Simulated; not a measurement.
**Li3Dy: one candidate of a structure search**

Where does this trial cell of Li3Dy go when cell and atoms are let free?

Computed with an electronic-structure code (DFT PBE, scalar-relativistic, plane waves, PAW; 4f electrons in the core of a trivalent norm-conserving potential, unless a step's input says otherwise).

## 1. The system as given

Symmetry: Fm-3m, No. 225, cubic system. The conventional cell has a = 6.532 Å, b = 6.532 Å, c = 6.532 Å, α = 90.00°, β = 90.00°, γ = 90.00°. Li (site symmetry -43m) has 4 Li at 2.83 Å and 4 Dy at 2.83 Å in its first shell of neighbours. Li (site symmetry m-3m) has 8 Li at 2.83 Å in its first shell of neighbours. Dy (site symmetry m-3m) has 8 Li at 2.83 Å in its first shell of neighbours.

As a file:

```xyz
4
Lattice="0.0000 3.2659 3.2659 3.2659 0.0000 3.2659 3.2659 3.2659 0.0000" Properties=species:S:1:pos:R:3 pbc="T T T"
Li    1.6330    1.6330    1.6330
Li    4.8989    4.8989    4.8989
Li    0.0000    0.0000    0.0000
Dy    3.2659    3.2659    3.2659
```

The cell is invented: random cell by space group and Wyckoff sites (Fm-3m, No. 225). The dimensions are guesses.

## 2. The guess as it stands, on a coarse mesh

input.yaml

```yaml
crystal:
  lattice:
    - [0.0, 3.26594351, 3.26594351]
    - [3.26594351, 0.0, 3.26594351]
    - [3.26594351, 3.26594351, 0.0]
  atoms:
    - { symbol: Li, position: [0.25, 0.25, 0.25] }
    - { symbol: Li, position: [0.75, 0.75, 0.75] }
    - { symbol: Li, position: [0.0, 0.0, 0.0] }
    - { symbol: Dy, position: [0.5, 0.5, 0.5] }
basis:
  ecutwfc: 630
kpoints:
  mp_grid: { grid: [4, 4, 4] }
hamiltonian:
  xc: pbe
  pseudopotentials:
    kind: paw
    paw: { Dy: "pseudopotentials/pbe/nc/lanthanide_3plus/Dy.nc.paw" }
scf:
  occupations: { method: gaussian, width: 0.1 }
  lower_state_search: "off"
output:
  forces: true
  stress: true
  eigenvalues: true
```

Command:

```sh
$ dft run input.yaml --threads 1 --pin off --max-ram 2560MiB --backend cpu --events-out ev --progress --plain --runs-dir out
```

The log of the run (excerpt; [...] marks lines left out):

```text
[...]
SCF converged after 7 iterations
Free energy (F): -1793.789834 eV
[...]
E sigma→0 (E₀):  -1793.780859 eV
Entropy (-TS):   -0.017950 eV (-4.488 meV/atom)
Fermi energy:    6.079523 eV
[...]
--- Forces (eV/Å), atoms counted from 1 ---
  atom   1  Li     0.00000000     0.00000000     0.00000000
  atom   2  Li     0.00000000     0.00000000    -0.00000000
  atom   3  Li    -0.00000000    -0.00000000     0.00000000
  atom   4  Dy     0.00000000    -0.00000000     0.00000000
[...]
--- Stress (GPa, compression-positive) ---
       10.125926      -0.000000      -0.000000
        0.000000      10.125926       0.000000
       -0.000000      -0.000000      10.125926
  P = ⅓ Tr σ = 10.1259 GPa (101.259 kbar)
--- Band table (eV; the first three rows and the last of 8) ---
  k-point 0: bands = ["-41.5419", "-39.4761", "-39.4687", "-39.1228", "-17.3372", "-17.3372", "-17.3372", "1.7186", "6.0009", "6.0009", "6.0009", "8.0602", "8.0602", "10.3388"]
[...]
```

It took 2.2 s on 1 thread of Intel Xeon at 2.70GHz, shared host; peak memory 0.33 GiB.

From the probe: pressure 10.1 GPa, largest force 0.00 eV/Å, gap on this mesh none (metal). A cheap, loose relaxation comes first.

## 3. Rough relaxation on the coarse mesh

input.yaml: that of step 2 with these lines changed.

```diff
@@ -26 +26,6 @@
   eigenvalues: true
+relax:
+  adjacent_minimum: "off"
+  f_tol: 0.04
+  max_steps: 70
+  cell: { stress_tol: 0.4 }
```

Command:

```sh
$ dft run input.yaml --threads 1 --pin off --max-ram 2560MiB --backend cpu --events-out ev --progress --plain --runs-dir out
```

The log of the run:

```text
Warning: RAYON_NUM_THREADS=1 ignored (pool sized by the plan → 1); use --threads N
Dy: read from a norm-conserving record beside PAW files; such a site has no one-centre terms, and under a hybrid no exact exchange with its core (scaled_semilocal), whatever hamiltonian.pseudopotentials.frozen_core_exchange says
Engine: dft, x86_64-unknown-linux-gnu
Pseudopotentials: kind: paw
Pseudopotential: Li, paw, valence charge 3, recommended cutoff 420 eV (normal), Li.paw
Pseudopotential: Dy, nc, valence charge 11, recommended cutoff 625.861884 eV (normal), <dir>
Functional definition: PBE
  parameter kappa = 0.804
  parameter beta = 0.06672455060314922
  exchange = pbe_x(kappa = kappa, mu = beta*pi^2/3)
  correlation = pbe_c(beta = beta)
Crystal: 4 atoms, lattice volume = 69.672 Å³
Basis set: ecut = 630 eV, 2445 PW (Γ), exchange–correlation on 80×80×80 points (8 copies of the dense FFT grid, shifted against one another)
Bands: 14, of which v1, the nominal top of the filled ones, is band 10 counted from 1 (9 counted from 0)
Symmetry: 48 space group operations
Space group: Fm-3m (ITA 225), of the structure as read, at distance tolerance 4.1e-5 Å
k-points: 8 of 64
Non-local potential: Li, projectors of the file, l = 0: 3, l = 1: 2, l = 2: 1
Non-local potential: Dy, projectors of the file, l = 0: 2, l = 1: 2, l = 2: 2, l = 3: 1
PAW form: soft (Blöchl's): semilocal exchange-correlation on the pseudo side does not see the compensation charge
PAW one-centre angular grid: Li, 110 points (default); XC on 64 Gauss nodes
Initial density: superposition of atomic densities (chi_scale 0.1, normalization cell, long waves kept (reshape's long-wave potential 0.00 eV rms))
Initial wavefunctions: pseudopotential atomic-orbital guess
Functional: x = pbe(κ = 0.804, μ = 0.2195149727645171), c = pbe(β = 0.06672455060314922)
SCF iter   1: F=—  HF=-1794.118958 eV  |F-HF|=—  |Δ(HF+E_count)|=         —  Δρ=1.93e-2  dr2=6.94e-1  ethr=3.10e-3  ⟨swp⟩=5.8  Hψ=607  notcnv=0
preconditioner: auto → Kerker (q_TF=auto, 2.216 Å⁻¹)  [metal: Δε(μ)=0.092 eV  Ē_g=3.271 eV  σ=0.100 eV  W_gap=0.48  n_scr=14 (ndim 8)  ℏωp=10.9 eV  f_vac=0.000  D(μ)=6.54/eV (n_scr^D=64)]
SCF iter   2: F=—  HF=-1793.890264 eV  |F-HF|=—  |Δ(HF+E_count)|=   2.29e-1  Δρ=1.19e-2  dr2=2.62e-1  ethr=3.10e-3  ⟨swp⟩=2.9  Hψ=212  notcnv=0
preconditioner: auto → none  [insulator: Δε(μ)=0.107 eV  Ē_g=3.172 eV  σ=0.100 eV  W_gap=0.55  n_scr=14 (ndim 8)  ℏωp=10.9 eV  f_vac=0.000  D(μ)=5.09/eV (n_scr^D=58)  ε∞_Penn≈12.8]
SCF iter   3: F=—  HF=-1793.789431 eV  |F-HF|=—  |Δ(HF+E_count)|=   1.01e-1  Δρ=7.08e-4  dr2=5.08e-4  ethr=1.31e-3  ⟨swp⟩=3.5  Hψ=239  notcnv=0
SCF iter   4: F=—  HF=-1793.789877 eV  |F-HF|=—  |Δ(HF+E_count)|=   4.45e-4  Δρ=3.82e-4  dr2=8.78e-5  ethr=2.54e-6  ⟨swp⟩=3.4  Hψ=254  notcnv=0
SCF iter   5: F=—  HF=-1793.789838 eV  |F-HF|=—  |Δ(HF+E_count)|=   3.85e-5  Δρ=1.00e-4  dr2=7.78e-6  ethr=4.39e-7  ⟨swp⟩=2.5  Hψ=209  notcnv=0
SCF iter   6: F=—  HF=-1793.789834 eV  |F-HF|=—  |Δ(HF+E_count)|=   4.18e-6  Δρ=1.27e-5  dr2=1.18e-7  ethr=5.00e-10  ⟨swp⟩=9.1  Hψ=803  notcnv=0
SCF iter   7: F=-1793.789834 eV  HF=-1793.789834 eV  |F-HF|=1.10e-10  |Δ(HF+E_count)|=   6.66e-8  Δρ=8.67e-7  dr2=5.76e-10  ethr=5.00e-10  ⟨swp⟩=5.2  Hψ=422  notcnv=0
SCF 1 converged in 7 iterations: F = -1793.789834 eV  dr2 = 5.76e-10
relax step   1: F+E_penalty+E_count = -1793.78983384 eV  Δ(F+E_penalty+E_count) = +0.000e0 eV  max|allowed force component| = 1.807e-19 eV/Å  Δτ_max = 0.0000 Å  P = +10.126 GPa  Ω = 69.672 Å³  (7 SCF iters, dr2 threshold 1.00e-7 eV, accepted)
Crystal: 4 atoms, lattice volume = 80.366 Å³
Basis set: ecut = 630 eV, 2891 PW (Γ), exchange–correlation on 80×80×80 points (8 copies of the dense FFT grid, shifted against one another)
Initial density: handed on by an earlier stage of this run
Initial wavefunctions: those handed on with the density
iter 1 solved again at ethr=2.08e-5 eV; its pass at ethr=3.10e-3 eV (dr2=4.15e-3 eV) is discarded
SCF iter   1: F=—  HF=-1794.228281 eV  |F-HF|=—  |Δ(HF+E_count)|=         —  Δρ=2.10e-3  dr2=4.96e-3  ethr=2.08e-5  ⟨swp⟩=2.8  Hψ=928  notcnv=0
preconditioner: auto → none  [insulator: Δε(μ)=0.116 eV  Ē_g=2.772 eV  σ=0.100 eV  W_gap=0.59  n_scr=14 (ndim 8)  ℏωp=10.1 eV  f_vac=0.000  D(μ)=3.80/eV (n_scr^D=26)  ε∞_Penn≈14.4]
SCF iter   2: F=—  HF=-1794.225922 eV  |F-HF|=—  |Δ(HF+E_count)|=   2.36e-3  Δρ=8.57e-4  dr2=4.81e-4  ethr=2.08e-5  ⟨swp⟩=2.9  Hψ=206  notcnv=0
SCF iter   3: F=—  HF=-1794.225637 eV  |F-HF|=—  |Δ(HF+E_count)|=   2.85e-4  Δρ=3.98e-4  dr2=9.44e-5  ethr=2.40e-6  ⟨swp⟩=3.0  Hψ=183  notcnv=0
SCF iter   4: F=—  HF=-1794.225602 eV  |F-HF|=—  |Δ(HF+E_count)|=   3.53e-5  Δρ=2.43e-5  dr2=2.69e-7  ethr=2.00e-9  ⟨swp⟩=9.2  Hψ=835  notcnv=0
SCF iter   5: F=-1794.225602 eV  HF=-1794.225602 eV  |F-HF|=5.23e-9  |Δ(HF+E_count)|=   3.49e-8  Δρ=3.08e-6  dr2=6.04e-9  ethr=1.34e-9  ⟨swp⟩=3.2  Hψ=423  notcnv=0
SCF 2 converged in 5 iterations: F = -1794.225602 eV  dr2 = 6.04e-9
relax step   2: F+E_penalty+E_count = -1794.22560190 eV  Δ(F+E_penalty+E_count) = -4.358e-1 eV  max|allowed force component| = 1.943e-19 eV/Å  Δτ_max = 0.0000 Å  P = +3.613 GPa  Ω = 80.366 Å³  energy of the carried Pulay correction = -2.943e-3 eV  (5 SCF iters, dr2 threshold 4.00e-7 eV, accepted)
Crystal: 4 atoms, lattice volume = 87.826 Å³
Basis set: ecut = 630 eV, 3143 PW (Γ), exchange–correlation on 80×80×80 points (8 copies of the dense FFT grid, shifted against one another)
iter 1 solved again at ethr=7.29e-6 eV; its pass at ethr=3.10e-3 eV (dr2=1.46e-3 eV) is discarded
SCF iter   1: F=—  HF=-1794.321776 eV  |F-HF|=—  |Δ(HF+E_count)|=         —  Δρ=1.16e-3  dr2=2.06e-3  ethr=7.29e-6  ⟨swp⟩=3.0  Hψ=897  notcnv=0
eigensolver tolerance schedule calibrated: the retry pair's looser diagonalisation under-reported the residual by θ = 0.29 (0.11/decade); ethr = c·dr2/N_el runs at the constant in force after the calibration composes with the one it found (an armed cap, an earlier calibration), c = 8.2e-2
preconditioner: auto → none  [insulator: Δε(μ)=0.105 eV  Ē_g=2.636 eV  σ=0.100 eV  W_gap=0.53  n_scr=14 (ndim 8)  ℏωp=9.7 eV  f_vac=0.000  D(μ)=4.42/eV (n_scr^D=50)  ε∞_Penn≈14.6]
SCF iter   2: F=—  HF=-1794.320901 eV  |F-HF|=—  |Δ(HF+E_count)|=   8.74e-4  Δρ=4.82e-4  dr2=1.49e-4  ethr=7.29e-6  ⟨swp⟩=3.0  Hψ=195  notcnv=0
SCF iter   3: F=—  HF=-1794.320827 eV  |F-HF|=—  |Δ(HF+E_count)|=   7.48e-5  Δρ=2.46e-4  dr2=3.45e-5  ethr=6.08e-7  ⟨swp⟩=3.2  Hψ=212  notcnv=0
SCF iter   4: F=-1794.320815 eV  HF=-1794.320815 eV  |F-HF|=7.87e-8  |Δ(HF+E_count)|=   1.11e-5  Δρ=1.25e-5  dr2=8.44e-8  ethr=1.63e-9  ⟨swp⟩=9.0  Hψ=752  notcnv=0
SCF 3 converged in 4 iterations: F = -1794.320815 eV  dr2 = 8.44e-8
relax step   3: F+E_penalty+E_count = -1794.32081535 eV  Δ(F+E_penalty+E_count) = -9.521e-2 eV  max|allowed force component| = 1.138e-18 eV/Å  Δτ_max = 0.0000 Å  P = +0.720 GPa  Ω = 87.826 Å³  energy of the carried Pulay correction = -4.760e-3 eV  (4 SCF iters, dr2 threshold 4.00e-7 eV, accepted)
Crystal: 4 atoms, lattice volume = 89.900 Å³
Basis set: ecut = 630 eV, 3215 PW (Γ), exchange–correlation on 80×80×80 points (8 copies of the dense FFT grid, shifted against one another)
iter 1 solved again at ethr=7.63e-7 eV; its pass at ethr=3.10e-3 eV (dr2=1.53e-4 eV) is discarded
SCF iter   1: F=—  HF=-1794.325477 eV  |F-HF|=—  |Δ(HF+E_count)|=         —  Δρ=3.01e-4  dr2=1.49e-4  ethr=7.63e-7  ⟨swp⟩=3.6  Hψ=823  notcnv=0
preconditioner: auto → none  [insulator: Δε(μ)=0.102 eV  Ē_g=2.607 eV  σ=0.100 eV  W_gap=0.51  n_scr=14 (ndim 8)  ℏωp=9.6 eV  f_vac=0.000  D(μ)=4.67/eV (n_scr^D=58)  ε∞_Penn≈14.5]
SCF iter   2: F=—  HF=-1794.325419 eV  |F-HF|=—  |Δ(HF+E_count)|=   5.75e-5  Δρ=1.27e-4  dr2=9.68e-6  ethr=7.44e-7  ⟨swp⟩=2.9  Hψ=184  notcnv=0
SCF iter   3: F=—  HF=-1794.325416 eV  |F-HF|=—  |Δ(HF+E_count)|=   3.22e-6  Δρ=6.50e-5  dr2=2.32e-6  ethr=4.84e-8  ⟨swp⟩=2.6  Hψ=185  notcnv=0
SCF iter   4: F=-1794.325416 eV  HF=-1794.325416 eV  |F-HF|=1.10e-8  |Δ(HF+E_count)|=   1.50e-7  Δρ=3.82e-6  dr2=1.28e-8  ethr=2.00e-9  ⟨swp⟩=6.1  Hψ=683  notcnv=0
SCF 4 converged in 4 iterations: F = -1794.325416 eV  dr2 = 1.28e-8
relax step   4: F+E_penalty+E_count = -1794.32541572 eV  Δ(F+E_penalty+E_count) = -4.600e-3 eV  max|allowed force component| = 7.770e-19 eV/Å  Δτ_max = 0.0000 Å  P = +0.074 GPa  Ω = 89.900 Å³  energy of the carried Pulay correction = -5.236e-3 eV  (4 SCF iters, dr2 threshold 4.00e-7 eV, accepted)
Basis set: ecut = 630 eV, 3215 PW (Γ), exchange–correlation on 90×90×90 points (8 copies of the dense FFT grid, shifted against one another)
Initial wavefunctions: pseudopotential atomic-orbital guess (no wavefunctions were taken with the density)
iter 1 solved again at ethr=2.92e-7 eV; its pass at ethr=3.10e-3 eV (dr2=5.83e-5 eV) is discarded
SCF iter   1: F=—  HF=-1794.351508 eV  |F-HF|=—  |Δ(HF+E_count)|=         —  Δρ=9.60e-4  dr2=7.73e-5  ethr=2.92e-7  ⟨swp⟩=4.4  Hψ=977  notcnv=0
preconditioner: auto → none  [insulator: Δε(μ)=0.101 eV  Ē_g=2.611 eV  σ=0.100 eV  W_gap=0.51  n_scr=14 (ndim 8)  ℏωp=9.6 eV  f_vac=0.000  D(μ)=4.70/eV (n_scr^D=58)  ε∞_Penn≈14.5]
SCF iter   2: F=—  HF=-1794.351796 eV  |F-HF|=—  |Δ(HF+E_count)|=   2.88e-4  Δρ=4.72e-4  dr2=1.65e-5  ethr=2.92e-7  ⟨swp⟩=2.5  Hψ=194  notcnv=0
SCF iter   3: F=—  HF=-1794.351892 eV  |F-HF|=—  |Δ(HF+E_count)|=   9.65e-5  Δρ=4.95e-5  dr2=1.95e-6  ethr=8.27e-8  ⟨swp⟩=3.0  Hψ=215  notcnv=0
SCF iter   4: F=—  HF=-1794.351924 eV  |F-HF|=—  |Δ(HF+E_count)|=   3.16e-5  Δρ=1.42e-5  dr2=3.14e-8  ethr=9.76e-9  ⟨swp⟩=3.2  Hψ=209  notcnv=0
SCF iter   5: F=-1794.351924 eV  HF=-1794.351924 eV  |F-HF|=2.57e-10  |Δ(HF+E_count)|=   8.94e-8  Δρ=1.22e-6  dr2=7.13e-10  ethr=1.28e-11  ⟨swp⟩=9.8  Hψ=676  notcnv=0
SCF 5 converged in 5 iterations: F = -1794.351924 eV  dr2 = 7.13e-10
relax step   5: F+E_penalty+E_count = -1794.35192367 eV  Δ(F+E_penalty+E_count) = -2.651e-2 eV  max|allowed force component| = 1.175e-18 eV/Å  Δτ_max = 0.0000 Å  P = +0.484 GPa  Ω = 89.900 Å³  stress off target by 4.84e-1 GPa  SCF on the basis re-selected at this cell (its energy is not comparable with the rows above)  (5 SCF iters)
basis re-selected at this cell: Δ(F+E_penalty+E_count) = -2.651e-2 eV, ΔP = +0.410 GPa vs the last step (what re-selecting the basis moved, of the pressure what is left beyond the Pulay correction that the steps carried, after the strain that the cell walked since its last selection, with what the two solves' SCF thresholds leave and, on support functions, any second-order correction that the steps lacked; it is no measure of the basis error at this ecutwfc). The dense FFT grid was sized anew with the basis: this SCF ran on 45×45×45 points, the steps before it on 40×40×40, so part of this shift can come from that change (see relax.cell in the input reference). This SCF's stress stands 4.84e-1 GPa from its target on what of the cell is left free (relax.cell.stress_tol is 4.00e-1 GPa) and its largest allowed force component is 1.17e-18 eV/Å (relax.f_tol is 4.00e-2 eV/Å): not within both, so this SCF does not close the relaxation
Crystal: 4 atoms, lattice volume = 91.509 Å³
Basis set: ecut = 630 eV, 3287 PW (Γ), exchange–correlation on 90×90×90 points (8 copies of the dense FFT grid, shifted against one another)
iter 1 solved again at ethr=3.89e-7 eV; its pass at ethr=3.10e-3 eV (dr2=7.78e-5 eV) is discarded
SCF iter   1: F=—  HF=-1794.354316 eV  |F-HF|=—  |Δ(HF+E_count)|=         —  Δρ=2.18e-4  dr2=9.46e-5  ethr=3.89e-7  ⟨swp⟩=3.9  Hψ=832  notcnv=0
preconditioner: auto → Kerker (q_TF=auto, 2.117 Å⁻¹)  [metal: Δε(μ)=0.100 eV  Ē_g=2.580 eV  σ=0.100 eV  W_gap=0.50  n_scr=14 (ndim 8)  ℏωp=9.5 eV  f_vac=0.000  D(μ)=4.82/eV (n_scr^D=58)]
SCF iter   2: F=—  HF=-1794.354284 eV  |F-HF|=—  |Δ(HF+E_count)|=   3.20e-5  Δρ=1.33e-4  dr2=3.42e-5  ethr=3.89e-7  ⟨swp⟩=2.0  Hψ=134  notcnv=0
SCF iter   3: F=—  HF=-1794.354274 eV  |F-HF|=—  |Δ(HF+E_count)|=   9.11e-6  Δρ=2.46e-5  dr2=9.21e-7  ethr=1.71e-7  ⟨swp⟩=3.2  Hψ=182  notcnv=0
SCF iter   4: F=-1794.354274 eV  HF=-1794.354274 eV  |F-HF|=3.51e-9  |Δ(HF+E_count)|=   2.33e-7  Δρ=4.15e-6  dr2=1.95e-8  ethr=2.00e-9  ⟨swp⟩=9.1  Hψ=611  notcnv=0
SCF 6 converged in 4 iterations: F = -1794.354274 eV  dr2 = 1.95e-8
relax step   6: F+E_penalty+E_count = -1794.35427423 eV  Δ(F+E_penalty+E_count) = -2.351e-3 eV  max|allowed force component| = 1.283e-18 eV/Å  Δτ_max = 0.0000 Å  P = +0.070 GPa  Ω = 91.509 Å³  energy of the carried Pulay correction = -4.064e-4 eV  (4 SCF iters, dr2 threshold 4.00e-7 eV, accepted)
iter 1 solved again at ethr=1.57e-7 eV; its pass at ethr=3.10e-3 eV (dr2=3.13e-5 eV) is discarded
SCF iter   1: F=—  HF=-1794.354675 eV  |F-HF|=—  |Δ(HF+E_count)|=         —  Δρ=3.65e-5  dr2=1.00e-7  ethr=1.57e-7  ⟨swp⟩=4.5  Hψ=1015  notcnv=0
preconditioner: auto → Kerker (q_TF=auto, 2.117 Å⁻¹)  [metal: Δε(μ)=0.099 eV  Ē_g=2.583 eV  σ=0.100 eV  W_gap=0.50  n_scr=14 (ndim 8)  ℏωp=9.5 eV  f_vac=0.000  D(μ)=4.84/eV (n_scr^D=58)]
SCF iter   2: F=—  HF=-1794.354711 eV  |F-HF|=—  |Δ(HF+E_count)|=   3.58e-5  Δρ=1.89e-5  dr2=3.11e-8  ethr=5.01e-10  ⟨swp⟩=3.1  Hψ=221  notcnv=0
SCF iter   3: F=-1794.354711 eV  HF=-1794.354711 eV  |F-HF|=3.25e-10  |Δ(HF+E_count)|=   4.03e-7  Δρ=1.04e-6  dr2=1.38e-9  ethr=1.28e-11  ⟨swp⟩=8.1  Hψ=717  notcnv=0
SCF 7 converged in 3 iterations: F = -1794.354711 eV  dr2 = 1.38e-9
relax step   7: F+E_penalty+E_count = -1794.35471103 eV  Δ(F+E_penalty+E_count) = -4.368e-4 eV  max|allowed force component| = 1.283e-18 eV/Å  Δτ_max = 0.0000 Å  P = +0.072 GPa  Ω = 91.509 Å³  stress off target by 7.19e-2 GPa  SCF on the basis re-selected at this cell (its energy is not comparable with the rows above)  (3 SCF iters)
basis re-selected at this cell: Δ(F+E_penalty+E_count) = -4.368e-4 eV, ΔP = +0.002 GPa vs the last step (what re-selecting the basis moved, of the pressure what is left beyond the Pulay correction that the steps carried, after the strain that the cell walked since its last selection, with what the two solves' SCF thresholds leave and, on support functions, any second-order correction that the steps lacked; it is no measure of the basis error at this ecutwfc). This SCF's stress stands 7.19e-2 GPa from its target on what of the cell is left free (relax.cell.stress_tol is 4.00e-1 GPa) and its largest allowed force component is 1.28e-18 eV/Å (relax.f_tol is 4.00e-2 eV/Å): within both
SCF converged after 3 iterations
Free energy (F): -1794.354711 eV
Harris-Foulkes:  -1794.354711 eV  (|F-HF|=3.25e-10)
Internal energy: -1794.330511 eV  (E = F + TS)
E sigma→0 (E₀):  -1794.342611 eV
Entropy (-TS):   -0.024200 eV (-6.050 meV/atom)
Fermi energy:    4.256737 eV
--- Per-component energies (eV) ---
  E_band       = -440.779237
  E_kinetic    = 349.547949
  E_local      = -1096.584227  (includes V_loc(G=0)·N_el)
  E_nonlocal   = -75.799616
  E_hartree    = 328.887354
  E_xc         = -326.574816
  E_vxc        = -237.868262  (∫ρ·V_xc dr)
  E_paw        = -63.101899  (= ΣΔE_a)
  E_vpaw       = -37.850181  (= ΣTr[D̂ρ^β])
  E_aug_tail   = -0.000129  (compensation charges beyond the density's cutoff)
  E_ewald      = -910.705127
  E_smearing   = -0.024200  (= −TS)
  E_closure    = -0.000000  (closes the sum)
  Σ components = -1794.354711   (vs F -1794.354711, Δ=0.00e0)
--- Forces (eV/Å), atoms counted from 1 ---
  atom   1  Li     0.00000000     0.00000000     0.00000000
  atom   2  Li    -0.00000000    -0.00000000    -0.00000000
  atom   3  Li     0.00000000    -0.00000000     0.00000000
  atom   4  Dy     0.00000000    -0.00000000     0.00000000
  max |Σ_I F_I| component: 3.61e-19 eV/Å
--- Stress (GPa, compression-positive) ---
        0.071897       0.000000       0.000000
        0.000000       0.071897       0.000000
        0.000000      -0.000000       0.071897
  P = ⅓ Tr σ = 0.0719 GPa (0.719 kbar)
--- Band table (eV; the first three rows and the last of 8) ---
  k-point 0: bands = ["-44.1987", "-41.7441", "-41.7410", "-41.6483", "-19.9167", "-19.9167", "-19.9167", "0.1000", "4.2293", "4.2293", "4.2293", "5.7752", "5.7752", "7.8321"]
  k-point 1: bands = ["-44.1984", "-41.7436", "-41.7414", "-41.6485", "-19.9228", "-19.9179", "-19.9179", "0.6200", "3.6879", "4.3286", "4.3286", "5.4762", "5.4762", "6.9504"]
  k-point 2: bands = ["-44.1982", "-41.7426", "-41.7424", "-41.6487", "-19.9289", "-19.9190", "-19.9190", "1.6172", "2.6691", "4.1596", "4.1596", "5.9477", "6.2145", "6.2145"]
  k-point 7: bands = ["-44.1980", "-41.7425", "-41.7425", "-41.6489", "-19.9251", "-19.9251", "-19.9223", "2.8218", "2.9449", "3.4794", "3.4794", "5.7780", "5.7780", "6.0438"]
--- Relaxed structure (5 steps of the walk, 5 accepted, 2 SCFs on fresh bases) ---
  F+E_penalty+E_count = -1794.35471103 eV   max|allowed force component| = 1.283e-18 eV/Å   (the final SCF, on the basis selected at the relaxed cell)
  cell:  # Å, volume = 91.5086 Å³
    - [-1.4012274000174415e-33, 3.5766576020622436, 3.5766576020622436]
    - [3.5766576020622436, -1.265756999720072e-33, 3.5766576020622436]
    - [3.5766576020622436, 3.5766576020622436, -6.7978930690823354e-34]
  atoms:
    - { symbol: Li, position: [0.25, 0.25, 0.25] }
    - { symbol: Li, position: [0.7500000000000001, 0.7500000000000001, 0.7500000000000001] }
    - { symbol: Li, position: [-6.7611357751226405e-34, 7.226584641049555e-34, 4.555388590366559e-34] }
    - { symbol: Dy, position: [0.5, 0.5, 0.5] }
```

Wall time 11 s (1 thread of Intel Xeon at 2.70GHz, shared host); peak memory 0.38 GiB.

Step by step:

```csv
step,energy from step 1 (eV/cell),largest force component (eV/Å),pressure (GPa),volume (Å³)
1,0.0000,0.0000,10.13,69.67
2,-0.4358,0.0000,3.61,80.37
3,-0.5310,0.0000,0.72,87.83
4,-0.5356,0.0000,0.07,89.90
5,-0.5621,0.0000,0.48,89.90
6,-0.5644,0.0000,0.07,91.51
7,-0.5649,0.0000,0.07,91.51
```

Step 1 is the start. Steps 5, 7 each repeat the geometry before them on a plane-wave basis chosen anew, so the energy can jump there without any move.

Lengths and angles in the start's conventional setting:

|  | before | after | change |
| --- | --- | --- | --- |
| a (Å) | 6.532 | 7.153 | +9.5 % |
| b (Å) | 6.532 | 7.153 | +9.5 % |
| c (Å) | 6.532 | 7.153 | +9.5 % |
| volume (Å³/atom) | 17.42 | 22.88 | +31.3 % |
| shortest distance (Å) | 2.828 | 3.097 | +9.5 % |
| space group (0.01 Å) | Fm-3m | Fm-3m | same |

Forces and stress were held to the start's 48 operations: a distortion of lower symmetry was not tested.

(Part 1 of 2 ends here.)
